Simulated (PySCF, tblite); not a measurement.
# C4H9+: Lewis adducts

Wanted: Lewis adducts for C4H9+ (`C[C+](C)C`).

Programs: tblite 0.8.0 and PySCF 2.14.0, with routines of our own; each step states its level. All values are computed. Atoms count from 0.

## Step 1: The system as given

13 atoms, charge 1, multiplicity 1; geometry from: start built from the parent or by distance geometry.

## Step 2: Optimising the geometry with GFN2-xTB

What the job is given:

```
{"job": {"kind": "relax", "xc": "GFN2-xTB", "basis": "xTB"}, "charge": 1, "multiplicity": 1}
C     -0.338500     1.380600     0.202100
C     -0.007000    -0.050800     0.064300
C      1.441700    -0.431000     0.274800
C     -1.089100    -0.994000    -0.225900
H      0.200500     1.868400    -0.622400
H      0.023200     1.698100     1.181900
H     -1.450800     1.478400     0.089700
H      2.061400     0.160600    -0.466500
H      1.652700    -1.496800     0.195700
H      1.734900    -0.017200     1.262900
H     -1.244600    -1.003000    -1.322300
H     -0.951500    -2.015600     0.205100
H     -2.041800    -0.576900     0.246700
```

Started as:

```console
> OMP_NUM_THREADS=1 python redox_run.py task.json out
```

This one command runs all jobs of the session in turn.

Standard output:

```text
step      E/eV     max force
  0    -344.68136    1.778
  1    -344.85257    0.738
  2    -344.94333    0.603
  3    -344.97275    0.405
  4    -344.98573    0.377
  5    -344.99799    0.323
  6    -345.01335    0.344
  7    -345.02275    0.307
  8    -345.02903    0.287
  9    -345.03588    0.272
 10    -345.04510    0.323
 11    -345.05421    0.294
 12    -345.05938    0.170
 13    -345.06119    0.125
 14    -345.06225    0.099
 15    -345.06347    0.096
 16    -345.06435    0.078
 17    -345.06476    0.035
 18    -345.06493    0.030
 19    -345.06506    0.031
 20    -345.06518    0.034
 21    -345.06530    0.028
 22    -345.06546    0.031
 23    -345.06574    0.058
 24    -345.06630    0.085
 25    -345.06721    0.093
 26    -345.06820    0.090
 27    -345.06903    0.099
 28    -345.06997    0.093
 29    -345.07133    0.132
 30    -345.07379    0.182
 31    -345.07700    0.178
 32    -345.08053    0.156
 33    -345.08401    0.142
 34    -345.08448    0.295
 35    -345.08780    0.286
 36    -345.09143    0.144
 37    -345.09472    0.126
 38    -345.09662    0.129
 39    -345.09808    0.142
 40    -345.09962    0.106
 41    -345.10058    0.096
 42    -345.10201    0.082
 43    -345.10302    0.070
 44    -345.10358    0.054
 45    -345.10381    0.041
 46    -345.10401    0.047
 47    -345.10420    0.042
 48    -345.10436    0.033
 49    -345.10447    0.027
 50    -345.10456    0.019
 51    -345.10462    0.014
 52    -345.10465    0.015
 53    -345.10468    0.015
 54    -345.10471    0.014
 55    -345.10476    0.013
 56    -345.10480    0.012
 57    -345.10483    0.012
 58    -345.10486    0.014
 59    -345.10491    0.018
 60    -345.10497    0.019
 61    -345.10503    0.018
 62    -345.10507    0.015
 63    -345.10510    0.016
 64    -345.10514    0.016
 65    -345.10522    0.019
 66    -345.10533    0.025
 67    -345.10545    0.027
 68    -345.10558    0.026
 69    -345.10574    0.035
 70    -345.10576    0.082
 71    -345.10625    0.037
 72    -345.10698    0.064
 73    -345.10245    0.421
 74    -345.10829    0.040
 75    -345.10895    0.041
 76    -345.10063    0.525
 77    -345.10991    0.055
 78    -345.11065    0.048
 79    -345.10130    0.492
 80    -345.11149    0.044
 81    -345.11213    0.035
 82    -345.09942    0.495
 83    -345.11274    0.031
 84    -345.11319    0.024
 85    -345.10710    0.337
 86    -345.11380    0.022
 87    -345.11419    0.028
 88    -345.11359    0.172
 89    -345.11489    0.034
 90    -345.11517    0.039
 91    -345.11563    0.097
 92    -345.11611    0.044
 93    -345.11662    0.022
 94    -345.11709    0.062
 95    -345.11722    0.022
 96    -345.11726    0.018
 97    -345.11728    0.021
 98    -345.11730    0.019
 99    -345.11733    0.012
100    -345.11736    0.016
101    -345.11742    0.021
102    -345.11750    0.027
103    -345.11761    0.028
104    -345.11774    0.031
105    -345.11791    0.037
106    -345.11812    0.041
107    -345.11834    0.048
108    -345.11853    0.053
109    -345.11871    0.044
110    -345.11886    0.022
111    -345.11896    0.052
112    -345.11904    0.021
113    -345.11913    0.014
114    -345.11919    0.013
115    -345.11921    0.009
```

Relaxation path: (not every step is listed)

| step | energy from step 0 (eV) | largest force (eV/Å) |
| --- | --- | --- |
| 0 | 0.0000 | 1.7781 |
| 1 | -0.1712 | 0.7376 |
| 2 | -0.2620 | 0.6031 |
| 3 | -0.2914 | 0.4050 |
| 4 | -0.3044 | 0.3771 |
| 5 | -0.3166 | 0.3232 |
| 6 | -0.3320 | 0.3443 |
| 7 | -0.3414 | 0.3067 |
| 8 | -0.3477 | 0.2872 |
| 18 | -0.3836 | 0.0298 |
| 28 | -0.3886 | 0.0931 |
| 38 | -0.4153 | 0.1287 |
| 48 | -0.4230 | 0.0332 |
| 58 | -0.4235 | 0.0142 |
| 68 | -0.4242 | 0.0263 |
| 78 | -0.4293 | 0.0483 |
| 88 | -0.4322 | 0.1716 |
| 98 | -0.4359 | 0.0190 |
| 108 | -0.4372 | 0.0531 |
| 110 | -0.4375 | 0.0223 |
| 111 | -0.4376 | 0.0515 |
| 112 | -0.4377 | 0.0209 |
| 113 | -0.4378 | 0.0144 |
| 114 | -0.4378 | 0.0135 |
| 115 | -0.4379 | 0.0091 |

Distances of close pairs at the start and the end, largest changes first:

| bond | before (Å) | after (Å) | change (Å) |
| --- | --- | --- | --- |
| C1–C2 | 1.512 | 1.448 | -0.065 |
| C3–H12 | 1.142 | 1.096 | -0.047 |
| C2–H7 | 1.133 | 1.087 | -0.046 |
| C0–H6 | 1.122 | 1.087 | -0.036 |
| C3–H11 | 1.117 | 1.087 | -0.030 |
| C0–C1 | 1.476 | 1.448 | -0.028 |
| C1–C3 | 1.465 | 1.448 | -0.017 |
| C2–H9 | 1.111 | 1.096 | -0.015 |

The next job starts from the end point, and lists it.

## Step 3: Infrared spectrum with GFN2-xTB

What the job is given:

```
{"job": {"kind": "ir", "xc": "GFN2-xTB", "basis": "xTB"}, "charge": 1, "multiplicity": 1}
C     -0.348019     1.401288    -0.031118
C     -0.001083     0.000311     0.083467
C      1.372633    -0.387694     0.325172
C     -1.027185    -1.013398    -0.043264
H      0.251012     1.870009    -0.819909
H     -0.028779     1.936915     0.870068
H     -1.403786     1.582395    -0.213375
H      2.060729     0.449530     0.406571
H      1.710315    -1.071186    -0.462113
H      1.429823    -1.005854     1.228125
H     -1.539174    -0.903076    -1.006072
H     -0.659689    -2.030687     0.064711
H     -1.825573    -0.827580     0.683689
```

Standard output:

```text
mode    cm-1     km/mol
  1      72.3      0.01
  2      75.7      0.00
  3     193.2     55.54
  4     400.1      0.28
  5     400.6      0.24
  6     439.8      9.52
  7     798.6      0.00
  8     798.9      0.00
  9     870.2      0.00
 10     963.0      0.00
 11     996.9     30.49
 12     997.3     30.63
 13    1020.0    100.76
 14    1277.8    492.06
 15    1277.9    492.45
 16    1315.5      0.00
 17    1330.0     15.58
 18    1330.1     15.77
 19    1363.7      0.09
 20    1364.1      0.51
 21    1367.5     68.71
 22    1444.6      0.00
 23    1459.6     75.92
 24    1459.7     76.08
 25    2928.7      0.02
 26    2928.8      0.12
 27    2932.4     75.78
 28    2970.6     62.47
 29    2970.8     62.41
 30    2974.3      0.12
 31    3063.8      0.46
 32    3067.0      1.81
 33    3069.1      2.13
ZPE 298.602  H(298)-E 317.710  G(298)-E 226.425 kJ/mol  S 306.17 J/(mol K)
```

Which atoms move in the most intense modes:

| cm⁻¹ | km/mol | atoms |
| --- | --- | --- |
| 1020 | 100.8 | C1 32 % |
| 1278 | 492.1 | H12 20 %, H10 20 %, H9 15 %, H8 15 % |
| 1278 | 492.4 | H5 23 %, H4 23 % |
| 1368 | 68.7 | H11 23 %, H7 16 %, H6 15 % |
| 1460 | 75.9 | C1 20 %, H6 14 %, C3 14 %, H11 10 % |
| 1460 | 76.1 | C1 20 %, H7 16 %, C2 15 %, H9 10 % |
| 2932 | 75.8 | H10 18 %, H5 15 %, H8 15 %, H12 15 % |
| 2971 | 62.5 | H12 33 %, H10 27 %, H9 17 %, H8 16 % |

## Step 4: Optimising the geometry at PBE0-D3(BJ)/def2-SVP

Settings changed since step 3:

```diff
@@ -1,2 +1,2 @@
-{"job": {"kind": "ir", "xc": "GFN2-xTB", "basis": "xTB"}, "charge": 1, "multiplicity": 1}
+{"job": {"xc": "PBE0", "basis": "def2-SVP", "d3": "d3bj", "grid": 1, "kind": "geom"}, "charge": 1, "multiplicity": 1}
 C     -0.348019     1.401288    -0.031118
```

Standard output:

```text
step   0  E = -157.24094177  max force = 0.007307
step   1  E = -157.24227156  max force = 0.001288
step   2  E = -157.24227902  max force = 0.000113
optimisation converged
```

Run time: 7 s. Hardware: 1 thread of Arm Neoverse V2, shared host.

Relaxation path:

| step | energy from step 0 (eV) | largest force component (eV/Å) |
| --- | --- | --- |
| 0 | 0.0000 | 0.3757 |
| 1 | -0.0362 | 0.0662 |
| 2 | -0.0364 | 0.0058 |

Close pairs (by a distance rule), those that changed most:

| bond | before (Å) | after (Å) | change (Å) |
| --- | --- | --- | --- |
| C3–H12 | 1.096 | 1.108 | +0.013 |
| C0–H5 | 1.096 | 1.109 | +0.013 |
| C2–H9 | 1.096 | 1.109 | +0.013 |
| C2–H8 | 1.096 | 1.109 | +0.013 |
| C0–H4 | 1.096 | 1.109 | +0.013 |
| C3–H10 | 1.096 | 1.109 | +0.013 |
| C0–H6 | 1.087 | 1.096 | +0.009 |
| C2–H7 | 1.087 | 1.096 | +0.009 |

Where it ended (Å):

| atom | x (Å) | y (Å) | z (Å) |
| --- | --- | --- | --- |
| C0 | -0.3731 | 1.4025 | -0.0351 |
| C1 | -0.0003 | -0.0001 | 0.0838 |
| C2 | 1.3883 | -0.3667 | 0.3248 |
| C3 | -1.0160 | -1.0362 | -0.0390 |
| H4 | 0.2492 | 1.8627 | -0.8286 |
| H5 | -0.0365 | 1.9298 | 0.8802 |
| H6 | -1.4380 | 1.5848 | -0.2196 |
| H7 | 2.0832 | 0.4771 | 0.4044 |
| H8 | 1.7070 | -1.0651 | -0.4751 |
| H9 | 1.4288 | -0.9981 | 1.2351 |
| H10 | -1.5297 | -0.9033 | -1.0125 |
| H11 | -0.6463 | -2.0624 | 0.0685 |
| H12 | -1.8194 | -0.8271 | 0.6954 |

| at the end point | value |
| --- | --- |
| point group (found at 0.08 Å tolerance) | C3h |
| rotational constants (GHz, main isotopes) | 8.328, 8.326, 4.501 |

## Step 5: Optimising the geometry with GFN2-xTB

This step treats C₃H₉N, `CN(C)C`.

What the job is given:

```
{"job": {"kind": "relax", "xc": "GFN2-xTB", "basis": "xTB"}, "charge": 0, "multiplicity": 1}
N      0.022400     0.002400     0.044000
C      0.188300     1.382500     0.263400
C     -1.256200    -0.559500     0.221500
C      1.087000    -0.807000    -0.290000
H     -0.445300     1.957100    -0.409200
H     -0.172600     1.592000     1.315800
H      1.270100     1.653800     0.164700
H     -1.981500     0.048900    -0.399100
H     -1.367200    -1.629900     0.014200
H     -1.625900    -0.393400     1.276800
H      1.155500    -1.025400    -1.376100
H      1.066200    -1.847300     0.196200
H      2.050300    -0.373400     0.063800
```

Standard output:

```text
step      E/eV     max force
  0    -378.28571    2.984
  1    -378.48177    0.671
  2    -378.52160    0.421
  3    -378.54167    0.318
  4    -378.55685    0.230
  5    -378.56017    0.157
  6    -378.56321    0.165
  7    -378.56526    0.105
  8    -378.56669    0.098
  9    -378.56746    0.097
 10    -378.56826    0.103
 11    -378.56946    0.118
 12    -378.57129    0.130
 13    -378.57389    0.180
 14    -378.57791    0.241
 15    -378.58467    0.324
 16    -378.59480    0.448
 17    -378.61788    0.647
 18    -378.64105    0.497
 19    -378.66146    0.441
 20    -378.67783    0.395
 21    -378.69303    0.396
 22    -378.73732    0.392
 23    -378.75539    0.279
 24    -378.77222    0.273
 25    -378.78082    0.296
 26    -378.78803    0.213
 27    -378.79410    0.166
 28    -378.79828    0.142
 29    -378.80216    0.156
 30    -378.80537    0.162
 31    -378.80835    0.132
 32    -378.81143    0.130
 33    -378.81563    0.153
 34    -378.82185    0.211
 35    -378.82942    0.282
 36    -378.83693    0.305
 37    -378.84611    0.272
 38    -378.85793    0.291
 39    -378.87232    0.306
 40    -378.88684    0.275
 41    -378.89754    0.252
 42    -378.90323    0.154
 43    -378.90148    0.250
 44    -378.90695    0.082
 45    -378.90756    0.049
 46    -378.90811    0.044
 47    -378.90826    0.040
 48    -378.90852    0.030
 49    -378.90890    0.034
 50    -378.90908    0.035
 51    -378.90926    0.038
 52    -378.90942    0.036
 53    -378.90959    0.028
 54    -378.90972    0.027
 55    -378.90980    0.023
 56    -378.90986    0.019
 57    -378.90991    0.014
 58    -378.90994    0.010
 59    -378.90995    0.008
```

Relaxation path: (not every step is listed)

| step | energy from step 0 (eV) | largest force (eV/Å) |
| --- | --- | --- |
| 0 | 0.0000 | 2.9843 |
| 1 | -0.1961 | 0.6712 |
| 2 | -0.2359 | 0.4207 |
| 3 | -0.2560 | 0.3180 |
| 4 | -0.2711 | 0.2295 |
| 5 | -0.2745 | 0.1569 |
| 6 | -0.2775 | 0.1649 |
| 7 | -0.2796 | 0.1048 |
| 8 | -0.2810 | 0.0980 |
| 12 | -0.2856 | 0.1299 |
| 16 | -0.3091 | 0.4484 |
| 20 | -0.3921 | 0.3954 |
| 24 | -0.4865 | 0.2726 |
| 28 | -0.5126 | 0.1422 |
| 32 | -0.5257 | 0.1295 |
| 36 | -0.5512 | 0.3053 |
| 40 | -0.6011 | 0.2754 |
| 44 | -0.6212 | 0.0819 |
| 48 | -0.6228 | 0.0304 |
| 52 | -0.6237 | 0.0358 |
| 54 | -0.6240 | 0.0267 |
| 55 | -0.6241 | 0.0228 |
| 56 | -0.6241 | 0.0194 |
| 57 | -0.6242 | 0.0142 |
| 58 | -0.6242 | 0.0100 |
| 59 | -0.6242 | 0.0081 |

Close pairs (by a distance rule), those that changed most:

| bond | before (Å) | after (Å) | change (Å) |
| --- | --- | --- | --- |
| N0–C3 | 1.378 | 1.447 | +0.069 |
| C3–H11 | 1.148 | 1.089 | -0.060 |
| C1–H5 | 1.132 | 1.089 | -0.043 |
| C2–H9 | 1.130 | 1.089 | -0.041 |
| N0–C1 | 1.407 | 1.447 | +0.040 |
| N0–C2 | 1.408 | 1.447 | +0.039 |
| C1–H6 | 1.120 | 1.089 | -0.030 |
| C2–H7 | 1.132 | 1.102 | -0.030 |

The end geometry stands in the next job.

## Step 6: Vibrational analysis with GFN2-xTB

What the job is given:

```
{"job": {"kind": "ir", "xc": "GFN2-xTB", "basis": "xTB"}, "charge": 0, "multiplicity": 1}
N      0.133559    -0.108427     0.525701
C      0.217638     1.328902     0.381195
C     -1.225913    -0.575934     0.359059
C      1.038401    -0.778696    -0.383103
H     -0.057511     1.672510    -0.629542
H     -0.449673     1.800241     1.100985
H      1.237443     1.649066     0.590462
H     -1.636860    -0.348864    -0.638311
H     -1.253512    -1.654409     0.507768
H     -1.859009    -0.105821     1.110457
H      0.802057    -0.583715    -1.441993
H      0.989304    -1.852551    -0.209620
H      2.055300    -0.441328    -0.187106
```

Standard output:

```text
mode    cm-1     km/mol
  1     217.9      0.00
  2     236.2      0.25
  3     237.7      0.26
  4     372.2     11.41
  5     422.6      0.65
  6     423.9      0.65
  7     872.0     20.79
  8    1025.1      0.00
  9    1060.1      8.65
 10    1060.6      8.14
 11    1080.4      9.04
 12    1080.6      9.15
 13    1190.3     15.65
 14    1276.1      4.99
 15    1277.3      5.18
 16    1412.8      2.85
 17    1412.9      2.86
 18    1429.2      0.01
 19    1486.5      2.32
 20    1486.9      4.09
 21    1487.1      3.85
 22    1495.7      1.67
 23    1495.8      1.62
 24    1505.1     10.60
 25    2832.0     25.89
 26    2832.6     26.29
 27    2847.6    245.80
 28    3008.4      2.01
 29    3013.8      6.27
 30    3015.1     14.44
 31    3017.0     26.87
 32    3018.6     82.09
 33    3020.3    107.11
ZPE 308.940  H(298)-E 326.087  G(298)-E 239.444 kJ/mol  S 290.60 J/(mol K)
```

The strongest bands and the atoms that carry them (share of the mass-weighted mode):

| cm⁻¹ | km/mol | atoms |
| --- | --- | --- |
| 872 | 20.8 | C2 23 %, C3 23 %, C1 23 %, N0 11 % |
| 1190 | 15.7 | N0 22 %, H4 10 % |
| 2832 | 25.9 | H4 61 %, H7 28 % |
| 2833 | 26.3 | H10 56 %, H7 33 % |
| 2848 | 245.8 | H10 33 %, H7 32 %, H4 28 % |
| 3017 | 26.9 | H11 36 %, H12 20 %, H5 13 %, H8 13 % |
| 3019 | 82.1 | H5 29 %, H11 18 %, H8 17 %, H12 14 % |
| 3020 | 107.1 | H5 40 %, H11 28 %, H8 18 % |

## Step 7: Geometry optimisation at PBE0-D3(BJ)/def2-SVP

This step treats C3H9N, `CN(C)C`.

Settings changed since step 6:

```diff
@@ -1,2 +1,2 @@
-{"job": {"kind": "ir", "xc": "GFN2-xTB", "basis": "xTB"}, "charge": 0, "multiplicity": 1}
+{"job": {"xc": "PBE0", "basis": "def2-SVP", "d3": "d3bj", "grid": 1, "kind": "geom"}, "charge": 0, "multiplicity": 1}
 N      0.133559    -0.108427     0.525701
```

Standard output:

```text
step   0  E = -174.13576678  max force = 0.014465
step   1  E = -174.13703822  max force = 0.002487
step   2  E = -174.13706663  max force = 0.000181
step   3  E = -174.13706228  max force = 0.000185
step   4  E = -174.13705426  max force = 0.000127
step   5  E = -174.13705903  max force = 0.000077
step   6  E = -174.13706086  max force = 0.000059
optimisation converged
```

Wall time 16 s (1 thread of Arm Neoverse V2, shared host).

Step by step:

| step | energy from step 0 (eV) | largest force component (eV/Å) |
| --- | --- | --- |
| 0 | 0.0000 | 0.7438 |
| 1 | -0.0346 | 0.1279 |
| 2 | -0.0354 | 0.0093 |
| 3 | -0.0353 | 0.0095 |
| 4 | -0.0350 | 0.0065 |
| 5 | -0.0352 | 0.0040 |
| 6 | -0.0352 | 0.0030 |

Close pairs (by a distance rule), those that changed most:

| bond | before (Å) | after (Å) | change (Å) |
| --- | --- | --- | --- |
| C3–H10 | 1.102 | 1.116 | +0.013 |
| C2–H7 | 1.102 | 1.116 | +0.013 |
| C1–H4 | 1.102 | 1.116 | +0.013 |
| C1–H5 | 1.089 | 1.101 | +0.012 |
| C3–H11 | 1.089 | 1.101 | +0.012 |
| C2–H8 | 1.089 | 1.101 | +0.012 |
| C1–H6 | 1.089 | 1.101 | +0.012 |
| C3–H12 | 1.089 | 1.101 | +0.012 |

Final coordinates:

```
N     0.12789   -0.09862    0.49278
C     0.21574    1.33244    0.37939
C    -1.22195   -0.58021    0.37147
C     1.03793   -0.77866   -0.38936
H    -0.08458    1.71680   -0.62392
H    -0.43368    1.81337    1.12753
H     1.24820    1.66593    0.56804
H    -1.67234   -0.38989   -0.63125
H    -1.25525   -1.66644    0.54966
H    -1.86673   -0.09726    1.12230
H     0.81924   -0.60732   -1.46981
H     1.00039   -1.86466   -0.21070
H     2.07019   -0.44377   -0.20207
```

| at the end point | value |
| --- | --- |
| point group (found at 0.08 Å tolerance) | C3v |
| rotational constants (GHz, main isotopes) | 8.772, 8.769, 4.947 |
| dipole moment (D) | 0.44 |

## Step 8: Optimising the geometry at PBE0-D3(BJ)/def2-SVP

This step treats C₂H₆O, `COC`.

What the job is given:

```
{"job": {"xc": "PBE0", "basis": "def2-SVP", "d3": "d3bj", "grid": 1, "kind": "geom"}, "charge": 0, "multiplicity": 1}
O      0.068176    -0.184609    -0.753435
C      1.153124    -0.191823     0.137147
C     -1.140352     0.175222    -0.137004
H      2.027479    -0.491169    -0.436924
H      1.321659     0.803670     0.568131
H      0.992264    -0.904872     0.956100
H     -1.406854    -0.531354     0.659788
H     -1.904926     0.153571    -0.910716
H     -1.083446     1.183350     0.293792
```

Standard output:

```text
step   0  E = -154.72828573  max force = 0.016315
step   1  E = -154.72909551  max force = 0.003255
step   2  E = -154.72912577  max force = 0.000198
step   3  E = -154.72913050  max force = 0.000315
optimisation converged
```

It took 3.9 s on 1 thread of Arm Neoverse V2, shared host.

Along the way:

| step | energy from step 0 (eV) | largest force component (eV/Å) |
| --- | --- | --- |
| 0 | 0.0000 | 0.8390 |
| 1 | -0.0220 | 0.1674 |
| 2 | -0.0229 | 0.0102 |
| 3 | -0.0230 | 0.0162 |

Distances of close pairs at the start and the end, largest changes first:

| bond | before (Å) | after (Å) | change (Å) |
| --- | --- | --- | --- |
| O0–C1 | 1.404 | 1.391 | -0.013 |
| O0–C2 | 1.404 | 1.391 | -0.013 |
| C2–H6 | 1.098 | 1.109 | +0.012 |
| C1–H5 | 1.098 | 1.109 | +0.012 |
| C2–H8 | 1.098 | 1.109 | +0.012 |
| C1–H4 | 1.098 | 1.109 | +0.012 |
| C1–H3 | 1.088 | 1.099 | +0.011 |
| C2–H7 | 1.088 | 1.099 | +0.011 |

The end geometry:

```
O     0.0909   -0.1829   -0.7518
C     1.1418   -0.1969    0.1590
C    -1.1241    0.1755   -0.1769
H     2.0540   -0.4917   -0.3787
H     1.3118    0.7991    0.6169
H     0.9720   -0.9202    0.9828
H    -1.4287   -0.5258    0.6270
H    -1.8929    0.1576   -0.9621
H    -1.0948    1.1943    0.2612
```

| at the end point | value |
| --- | --- |
| point group (found at 0.08 Å tolerance) | C2v |
| rotational constants (GHz, main isotopes) | 39.937, 10.131, 9.012 |
| dipole moment (D) | 1.25 |

## Step 9: Single point (C4H9+): wB97X-D3(BJ)/ma-def2-SVP

Geometry: PBE0-D3(BJ)/def2-SVP.

What the job is given:

```
{"job": {"kind": "sp", "xc": "wB97X", "basis": "ma-def2-SVP", "d3": "d3bj", "grid": 2}, "charge": 1, "multiplicity": 1}
C     -0.373112     1.402459    -0.035141
C     -0.000252    -0.000106     0.083784
C      1.388260    -0.366704     0.324802
C     -1.015962    -1.036226    -0.039012
H      0.249243     1.862731    -0.828647
H     -0.036477     1.929765     0.880173
H     -1.438034     1.584760    -0.219553
H      2.083196     0.477149     0.404366
H      1.707018    -1.065060    -0.475101
H      1.428799    -0.998088     1.235061
H     -1.529736    -0.903298    -1.012497
H     -0.646315    -2.062441     0.068492
H     -1.819408    -0.827060     0.695401
```

Standard output:

```text
coarse grid: 9928 points
cycle   1  E = -157.4650554107  dE =  6.935e-01  |g| = 3.786e-01  |ddm| = 3.443e+00
cycle   2  E = -157.4905164619  dE = -2.546e-02  |g| = 2.779e-01  |ddm| = 7.375e-01
cycle   3  E = -157.5097859357  dE = -1.927e-02  |g| = 2.873e-02  |ddm| = 3.047e-01
cycle   4  E = -157.5100710282  dE = -2.851e-04  |g| = 6.389e-03  |ddm| = 7.867e-02
cycle   5  E = -157.5100837483  dE = -1.272e-05  |g| = 2.112e-03  |ddm| = 1.155e-02
cycle   6  E = -157.5100855437  dE = -1.795e-06  |g| = 3.817e-04  |ddm| = 4.580e-03
final grid: 93184 points
cycle   7  E = -157.5274830575  dE = -1.281e-05  |g| = 1.650e-03  |ddm| = 1.985e-02
cycle   8  E = -157.5274835995  dE = -5.420e-07  |g| = 9.191e-04  |ddm| = 3.921e-03
cycle   9  E = -157.5274838041  dE = -2.046e-07  |g| = 8.404e-05  |ddm| = 9.932e-04
cycle  10  E = -157.5274838071  dE = -2.943e-09  |g| = 1.523e-05  |ddm| = 2.870e-04
converged SCF energy = -157.5274838071
```

Run time: 2.5 s. Hardware: 1 thread of Arm Neoverse V2, shared host; peak memory 0.61 GiB.

(Part 1 of 4 ends here.)
